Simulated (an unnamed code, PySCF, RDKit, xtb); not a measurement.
# CH3ClFMoNO: which of the isomers drawn lies lowest?, part 2 of 2

Which of a sample of isomers of CH3ClFMoNO is the most stable in the gas at 298.15 K, and what are its properties? The sample is small against all isomers, and the most stable one of this formula need not be in it. One structure proposed beforehand is put among the starts (marked given), to see whether the search confirms or beats it.

xtb, the unnamed code and PySCF; isolated molecules. The steps go on from the part before.

## 11. c031 at CCSD(T)/def2-SVP

input.yaml

```yaml
crystal:
  periodic: [false, false, false]
  atoms:
    - symbol: C
      position_ang: [-0.444340, -0.472550, 0.868372]
    - symbol: Cl
      position_ang: [-1.713776, 1.973005, -0.409427]
    - symbol: F
      position_ang: [1.477998, 1.871139, -0.907462]
    - symbol: Mo
      position_ang: [0.100830, 0.629533, -0.827812]
    - symbol: "N"
      position_ang: [0.862604, -0.623807, 0.441936]
    - symbol: O
      position_ang: [-0.322805, -0.304413, -2.125026]
    - symbol: H
      position_ang: [1.204464, -1.530749, 0.124549]
    - symbol: H
      position_ang: [-1.187763, -1.257546, 0.664801]
    - symbol: H
      position_ang: [-0.628576, 0.114486, 1.777071]
basis:
  gaussian:
    orbitals: def2-SVP
correlation:
  method: ccsd_t
  frozen_orbitals: {Cl: 5, C: 1, Mo: 0, O: 1, H: 0, "N": 1, F: 1}
```

The run is started by

```sh
$ dft run input.yaml --threads 2 --pin off --max-ram 5220MiB --events-out events.jsonl --progress --plain --runs-dir runs
```

Standard output, cut to the lines that bear on the results:

```text
Warning: RAYON_NUM_THREADS=2 ignored (pool sized by the plan → 2); use --threads N
Functional definition: HF
  name "HF"
[...]
1187 factors; integrals over basis functions are off by at most 1.2e-3 eV
[...]
mean field -21635.15116736 eV, -795.0771405684 hartree, gradient 2.4e-6 eV, S^2 0.000000; 0 other end points of the search recorded, 0 dependent functions left out
9 core orbitals not correlated: weight in the atoms' cores, before any rotation towards them, 1.000 or more for the frozen orbitals, at most 0.000 for the correlated occupied ones
reference -21635.15116736 eV, -795.0771405684 hartree; 23, 23 occupied and 88, 88 virtual orbitals, 1187 factors
second order -34.01184253 eV of doubles, -0.00000000 eV of singles
cycle   1  -31.08448392 eV  change     2.9e0 eV  update   2.9e-1
[...]
cycle  16  -33.17731504 eV  change   -2.0e-5 eV  update   1.3e-5
perturbative correction -1.58179838 eV, -0.0581300183 hartree
Total energy: -21669.91028078 eV, -796.3545144259 hartree
```

Run time: 24 s. Hardware: 2 threads of Intel Xeon Platinum 8488C (Sapphire Rapids), shared host; peak memory 0.82 GiB.

For c251 the log finds that unrestricted Hartree-Fock orbitals lie lower, a sign to watch the closed-shell reference there.

## 12. Putting it together

Energies in kcal/mol from c251; G adds the thermal terms to the CCSD(T)/def2-SVP + MP2/def2-TZVPP - MP2/def2-SVP energy. The columns left of the relaxed level are at the tight-binding geometries.

```csv
label,SMILES,spin,GFN2-xTB,HF/STO-3G,r2SCAN-D4/def2-SVP,PBE0-D4/def2-SVP,HF/def2-SVP,MP2/def2-SVP,CCSD(T)/def2-SVP + MP2/def2-TZVPP - MP2/def2-SVP,G,share at equilibrium,T1
c251,C[N]=[Mo](=[O])([F])[Cl],singlet,0.0,0.0,0.0,0.0,0.0,0.0,0.0,0.0,100.0 %,0.022
c031,[O][Mo]1([F])([Cl])[CH2][NH]1 ‡,singlet,9.3,18.2,22.1,13.7,9.3,32.7,13.4,13.4,< 0.1 %,0.026
```

‡ marks the bonded skeleton alone, with all bonds drawn single: no Lewis structure was assigned that passes a check against the bond lengths.

Lowest found: c251, `C[N]=[Mo](=[O])([F])[Cl]`, a singlet. Bond lengths: Cl2–Mo4 2.282 Å, F3–Mo4 1.854 Å, C1–N5 1.416 Å, Mo4–N5 1.708 Å, Mo4–O6 1.666 Å, C1–H7 1.105 Å, C1–H8 1.103 Å, C1–H9 1.103 Å. Some angles: Cl2–Mo4–F3 114.8°, Cl2–Mo4–N5 106.8°, Cl2–Mo4–O6 109.7°, F3–Mo4–N5 107.9°, F3–Mo4–O6 111.6°, N5–Mo4–O6 105.5°, C1–N5–Mo4 152.0°, N5–C1–H7 111.4°, N5–C1–H8 109.7°, N5–C1–H9 110.0°.

```xyz
9

C     0.0222   -1.1323    0.9271
Cl   -1.8498    2.1998   -1.2726
F     1.6373    2.0457   -1.2133
Mo    0.0978    1.0128   -1.2151
N     0.0767    0.0979    0.2275
O     0.1095   -0.1052   -2.4504
H     0.0188   -1.9911    0.2321
H    -0.8931   -1.1695    1.5416
H     0.8881   -1.2203    1.6041
```

## 13. Density, orbitals and dipole (PBE0/def2-SVPD)

input.yaml

```yaml
crystal:
  periodic: [false, false, false]
  atoms:
    - symbol: C
      position_ang: [0.022216, -1.132347, 0.927138]
    - symbol: Cl
      position_ang: [-1.849827, 2.199798, -1.272617]
    - symbol: F
      position_ang: [1.637338, 2.045728, -1.213307]
    - symbol: Mo
      position_ang: [0.097805, 1.012774, -1.215059]
    - symbol: "N"
      position_ang: [0.076744, 0.097918, 0.227526]
    - symbol: O
      position_ang: [0.109524, -0.105211, -2.450431]
    - symbol: H
      position_ang: [0.018806, -1.991133, 0.232127]
    - symbol: H
      position_ang: [-0.893071, -1.169497, 1.541554]
    - symbol: H
      position_ang: [0.888090, -1.220347, 1.604092]
basis:
  gaussian:
    orbitals: def2-SVPD
hamiltonian:
  xc: pbe0
output: {forces: true, orbitals: {seedname: orbitals}}
```

The run is started by

```sh
$ dft run input.yaml --threads 2 --pin off --max-ram 5220MiB --events-out events.jsonl --progress --plain --runs-dir runs
```

Standard output, cut to the lines that bear on the results:

```text
Warning: RAYON_NUM_THREADS=2 ignored (pool sized by the plan → 2); use --threads N
[... 2 set-up lines as earlier in the session ...]
[...]
1534 factors; their error is unknown
[...]
mean field -21701.50254272 eV, -797.5155086382 hartree, gradient 4.0e-5 eV, S^2 0.000000; 0 other end points of the search recorded, 0 dependent functions left out
[...]
reference -21701.50258386 eV, -797.5155101501 hartree; 32, 32 occupied and 139, 139 virtual orbitals, 1534 factors
Total energy: -21701.50258386 eV, -797.5155101501 hartree
Atom 0 at     0.022216    -1.132347     0.927138 Å, force    -0.005616    -0.097995     0.035012 eV/Å
Atom 1 at    -1.849827     2.199798    -1.272617 Å, force    -0.076607     0.045548     0.007991 eV/Å
Atom 2 at     1.637338     2.045728    -1.213307 Å, force     0.229902     0.141622     0.005146 eV/Å
Atom 3 at     0.097805     1.012774    -1.215059 Å, force    -0.166133    -0.007237    -0.014367 eV/Å
Atom 4 at     0.076744     0.097918     0.227526 Å, force     0.000005    -0.044556     0.134497 eV/Å
Atom 5 at     0.109524    -0.105211    -2.450431 Å, force     0.013259    -0.122805    -0.124301 eV/Å
Atom 6 at     0.018806    -1.991133     0.232127 Å, force     0.001736     0.054958     0.016430 eV/Å
Atom 7 at    -0.893071    -1.169497     1.541554 Å, force     0.034784     0.013115    -0.028127 eV/Å
Atom 8 at     0.888090    -1.220347     1.604092 Å, force    -0.031331     0.017350    -0.032283 eV/Å
Dipole moment:    -0.009228    -0.424816     0.508922 e Å
```

Run time: 5.1 s. Hardware: 2 threads of Intel Xeon Platinum 8488C (Sapphire Rapids), shared host; peak memory 0.51 GiB.

## 14. Electronic excitations (TD-CAM-B3LYP/def2-SVPD)

An in-house driver calls PySCF's response routines at TD-CAM-B3LYP/def2-SVPD; it has no typed input.

Standard output:

```text
coarse grid: 42688 points
cycle   1  E = -797.5678240092  dE = -7.550e+00  |g| = 1.150e+00  |ddm| = 4.628e+00
cycle   2  E = -795.9579820999  dE =  1.610e+00  |g| = 3.135e+00  |ddm| = 3.101e+00
cycle   3  E = -797.7843304130  dE = -1.826e+00  |g| = 4.676e-01  |ddm| = 2.404e+00
cycle   4  E = -797.8218958991  dE = -3.757e-02  |g| = 1.899e-01  |ddm| = 5.681e-01
cycle   5  E = -797.8270886953  dE = -5.193e-03  |g| = 7.936e-02  |ddm| = 1.722e-01
cycle   6  E = -797.8280909224  dE = -1.002e-03  |g| = 3.523e-02  |ddm| = 8.835e-02
cycle   7  E = -797.8283398210  dE = -2.489e-04  |g| = 1.015e-02  |ddm| = 3.910e-02
cycle   8  E = -797.8283639714  dE = -2.415e-05  |g| = 2.700e-03  |ddm| = 1.322e-02
cycle   9  E = -797.8283668145  dE = -2.843e-06  |g| = 7.665e-04  |ddm| = 4.796e-03
final grid: 87280 points
cycle  10  E = -797.8285753925  dE = -2.312e-07  |g| = 1.117e-03  |ddm| = 3.179e-03
cycle  11  E = -797.8285743305  dE =  1.062e-06  |g| = 2.670e-03  |ddm| = 3.288e-03
cycle  12  E = -797.8285757008  dE = -1.370e-06  |g| = 3.512e-04  |ddm| = 2.208e-03
cycle  13  E = -797.8285757319  dE = -3.111e-08  |g| = 9.022e-05  |ddm| = 3.939e-04
cycle  14  E = -797.8285757383  dE = -6.353e-09  |g| = 1.208e-04  |ddm| = 3.160e-04
cycle  15  E = -797.8285757434  dE = -5.120e-09  |g| = 1.847e-05  |ddm| = 2.229e-04
cycle  16  E = -797.8285757436  dE = -2.110e-10  |g| = 6.679e-06  |ddm| = 4.814e-05
converged SCF energy = -797.8285757436

Static polarisability (au): isotropic 77.645, principal 62.616 72.273 98.046

Singlet excitations
state   eV       nm        f      main configurations
  1   4.1325    300.0   0.00301   H->L 0.46, H->L+1 0.40
  2   4.1918    295.8   0.00659   H->L 0.38, H->L+1 0.24, H-1->L+1 0.16
  3   4.4327    279.7   0.00317   H-1->L 0.72, H->L+1 0.20
  4   4.9610    249.9   0.00196   H->L+2 0.77, H->L+1 0.08
  5   5.2708    235.2   0.01352   H-1->L+1 0.54, H-1->L+2 0.28
  6   5.4654    226.9   0.00556   H-2->L 0.75
  7   5.6065    221.1   0.00536   H->L+3 0.55, H-1->L+2 0.17
  8   5.8490    212.0   0.02367   H-1->L+2 0.20, H-1->L+3 0.20, H-3->L 0.13

Triplet excitations (Tamm-Dancoff, eV): 3.4199 3.7693 3.9399
```

The roots found:

```csv
excited state,energy (eV),strength
1,4.133,0.0030
2,4.192,0.0066
3,4.433,0.0032
4,4.961,0.0020
5,5.271,0.0135
6,5.465,0.0056
7,5.606,0.0054
8,5.849,0.0237
```

## 15. The cation at the same geometry (PBE0/def2-SVPD)

input.yaml

```yaml
crystal:
  periodic: [false, false, false]
  atoms:
    - {symbol: C, position_ang: [0.022216, -1.132347, 0.927138]}
    - {symbol: Cl, position_ang: [-1.849827, 2.199798, -1.272617]}
    - {symbol: F, position_ang: [1.637338, 2.045728, -1.213307]}
    - {symbol: Mo, position_ang: [0.097805, 1.012774, -1.215059]}
    - {symbol: N, position_ang: [0.076744, 0.097918, 0.227526]}
    - {symbol: O, position_ang: [0.109524, -0.105211, -2.450431]}
    - {symbol: H, position_ang: [0.018806, -1.991133, 0.232127]}
    - {symbol: H, position_ang: [-0.893071, -1.169497, 1.541554]}
    - {symbol: H, position_ang: [0.888090, -1.220347, 1.604092]}
basis:
  gaussian:
    orbitals: def2-SVPD
total_charge: 1
magnetization:
  spin_polarized: true
  initial_magnetization: 1
hamiltonian:
  xc: {name: PBE0}
```

The run is started by

```sh
$ dft run input.yaml --threads 2 --pin off --max-ram 5220MiB --events-out events.jsonl --progress --plain --runs-dir runs
```

Standard output:

```text
Warning: RAYON_NUM_THREADS=2 ignored (pool sized by the plan → 2); use --threads N
[... 2 set-up lines as earlier in the session ...]
  parameter a = 0.25
  parameter kappa = 0.804
  parameter beta = 0.06672455060314922
  exchange = (1 - a)*pbe_x(kappa = kappa, mu = beta*pi^2/3) + a*exact_x
  correlation = pbe_c(beta = beta)
1534 factors; their error is unknown
mean field evaluation 1: about -21664.8052 eV, gradient 8.0e1 eV
mean field evaluation 2: about -21413.3582 eV, gradient 2.3e2 eV
mean field evaluation 4: about -21683.4111 eV, gradient 4.1e1 eV
mean field evaluation 8: about -21691.0250 eV, gradient 3.9e0 eV
mean field evaluation 16: about -21691.2504 eV, gradient 4.1e-2 eV
mean field evaluation 32: about -21691.2505 eV, gradient 5.0e-5 eV
mean field -21691.25051448 eV, -797.1387535496 hartree, gradient 2.2e-5 eV, S^2 0.774454; 2 other end points of the search recorded, 0 dependent functions left out
reference -21691.25056120 eV, -797.1387552663 hartree; 32, 31 occupied and 139, 140 virtual orbitals, 1534 factors
Total energy: -21691.25056120 eV, -797.1387552663 hartree
```

Run time: 12 s. Hardware: 2 threads of Intel Xeon Platinum 8488C (Sapphire Rapids), shared host; peak memory 0.67 GiB.

Difference from the parent: 10.25 eV.

## 16. The anion at the same geometry (PBE0/def2-SVPD)

input.yaml, as its differences from that of step 15:

```diff
@@ -7,3 +7,3 @@
     - {symbol: Mo, position_ang: [0.097805, 1.012774, -1.215059]}
-    - {symbol: N, position_ang: [0.076744, 0.097918, 0.227526]}
+    - {symbol: "N", position_ang: [0.076744, 0.097918, 0.227526]}
     - {symbol: O, position_ang: [0.109524, -0.105211, -2.450431]}
@@ -13,9 +13,6 @@
 basis:
-  gaussian:
-    orbitals: def2-SVPD
-total_charge: 1
-magnetization:
-  spin_polarized: true
-  initial_magnetization: 1
-hamiltonian:
-  xc: {name: PBE0}
+  gaussian: {orbitals: def2-SVPD}
+total_charge: -1
+magnetization: {spin_polarized: true, initial_magnetization: 1}
+hamiltonian: {xc: pbe0}
+scf: {lower_state_search: "off"}
```

The run is started by

```sh
$ dft run input.yaml --threads 2 --pin off --max-ram 5220MiB --events-out events.jsonl --progress --plain --runs-dir runs
```

Standard output, cut to the lines that bear on the results:

```text
Warning: RAYON_NUM_THREADS=2 ignored (pool sized by the plan → 2); use --threads N
[... 2 set-up lines as earlier in the session ...]
[...]
1534 factors; their error is unknown
[...]
mean field -21702.44473016 eV, -797.5501333878 hartree, gradient 1.4e-6 eV, S^2 0.754436; 0 other end points of the search recorded, 0 dependent functions left out
reference -21702.44477109 eV, -797.5501348921 hartree; 33, 32 occupied and 138, 139 virtual orbitals, 1534 factors
Total energy: -21702.44477109 eV, -797.5501348921 hartree
Checks for a lower state left out: stability, starts, cluster_reference, orbital_swaps, neighbouring_geometries, increment
```

It took 7.5 s on 2 threads of Intel Xeon Platinum 8488C (Sapphire Rapids), shared host; peak memory 0.58 GiB.

Parent less the species with the added electron: 0.94 eV.

## 17. The triplet at the same geometry (PBE0/def2-SVPD)

input.yaml

```yaml
crystal:
  periodic: [false, false, false]
  atoms:
    - symbol: C
      position_ang: [0.022216, -1.132347, 0.927138]
    - symbol: Cl
      position_ang: [-1.849827, 2.199798, -1.272617]
    - symbol: F
      position_ang: [1.637338, 2.045728, -1.213307]
    - symbol: Mo
      position_ang: [0.097805, 1.012774, -1.215059]
    - symbol: N
      position_ang: [0.076744, 0.097918, 0.227526]
    - symbol: O
      position_ang: [0.109524, -0.105211, -2.450431]
    - symbol: H
      position_ang: [0.018806, -1.991133, 0.232127]
    - symbol: H
      position_ang: [-0.893071, -1.169497, 1.541554]
    - symbol: H
      position_ang: [0.888090, -1.220347, 1.604092]
basis:
  gaussian: {orbitals: def2-SVPD}
hamiltonian: {xc: pbe0}
magnetization: {spin_polarized: true, initial_magnetization: 2}
```

The run is started by

```sh
$ dft run input.yaml --threads 2 --pin off --max-ram 5220MiB --events-out events.jsonl --progress --plain --runs-dir runs
```

Standard output, cut to the lines that bear on the results:

```text
Warning: RAYON_NUM_THREADS=2 ignored (pool sized by the plan → 2); use --threads N
[... 7 set-up lines as earlier in the session ...]
1534 factors; their error is unknown
mean field evaluation 1: about -21681.5588 eV, gradient 6.2e1 eV
mean field evaluation 2: about -21508.0180 eV, gradient 2.0e2 eV
mean field evaluation 4: about -21693.7994 eV, gradient 3.2e1 eV
mean field evaluation 8: about -21698.1243 eV, gradient 1.1e0 eV
mean field evaluation 16: about -21698.2771 eV, gradient 4.7e-2 eV
mean field evaluation 32: about -21698.2774 eV, gradient 4.9e-4 eV
mean field -21698.27739410 eV, -797.3969866125 hartree, gradient 1.8e-5 eV, S^2 2.010338; 6 other end points of the search recorded, 0 dependent functions left out
reference -21698.27743477 eV, -797.3969881071 hartree; 33, 31 occupied and 138, 140 virtual orbitals, 1534 factors
Total energy: -21698.27743477 eV, -797.3969881071 hartree
```

Run time: 25 s. Hardware: 2 threads of Intel Xeon Platinum 8488C (Sapphire Rapids), shared host; peak memory 0.98 GiB.

It lies 3.23 eV above the singlet.

## 18. Outcome

What follows sums up all 2 parts.

| quantity | value |
| --- | --- |
| lowest structure found | C[N]=[Mo](=[O])([F])[Cl], singlet |
| next finalist | [O][Mo]1([F])([Cl])[CH2][NH]1 ‡, singlet, 13.4 kcal/mol higher in G |
| share at equilibrium, among the finalists | 100.0 % |
| funnel | 7 starts, 4 minima at GFN2-xTB, 5 screening runs, 3 relaxed, 2 ranked |
| dipole moment (PBE0/def2-SVPD) | 3.18 D |
| HOMO energy (PBE0/def2-SVPD) | -8.44 eV |
| LUMO energy (PBE0/def2-SVPD) | -2.74 eV |
| HOMO–LUMO gap (PBE0/def2-SVPD) | 5.69 eV |
| lowest excitation (TD-CAM-B3LYP/def2-SVPD) | 4.13 eV (f = 0.003) |
| strongest of the states computed, same level | 5.85 eV (f = 0.024) |
| lowest triplet excitation, same level, Tamm-Dancoff | 3.42 eV |
| vertical ionisation energy | 10.25 eV |
| vertical electron affinity | 0.94 eV |
| vertical triplet less singlet | +3.23 eV |

In words: The search ends on `C[N]=[Mo](=[O])([F])[Cl]`. Among the finalists first place is clear (13.4 kcal/mol); structures outside the list aren't covered. GFN2-xTB, HF/STO-3G, r2SCAN-D4/def2-SVP, PBE0-D4/def2-SVP, HF/def2-SVP and MP2/def2-SVP already put its bonding pattern lowest among the structures in one piece. A large T1 diagnostic among the finalists warns that one reference determinant may not suffice. It concerns: the winner; the finalist [O][Mo]1([F])([Cl])[CH2][NH]1 ‡ (singlet). Spin-orbit coupling, which matters for elements this heavy, is left out. The structure proposed beforehand is the winner. Lowest found is not proven lowest: the search is finite, and each finalist counts with one conformer. Only 1 drawn pattern was tried, so whole families of isomers are missing, and the result ranks this sample alone. The lowest isomer need not be the one that is made and kept in a bottle, which depends on barriers.

‡ marks the bonded skeleton alone, with all bonds drawn single: no Lewis structure was assigned that passes a check against the bond lengths.
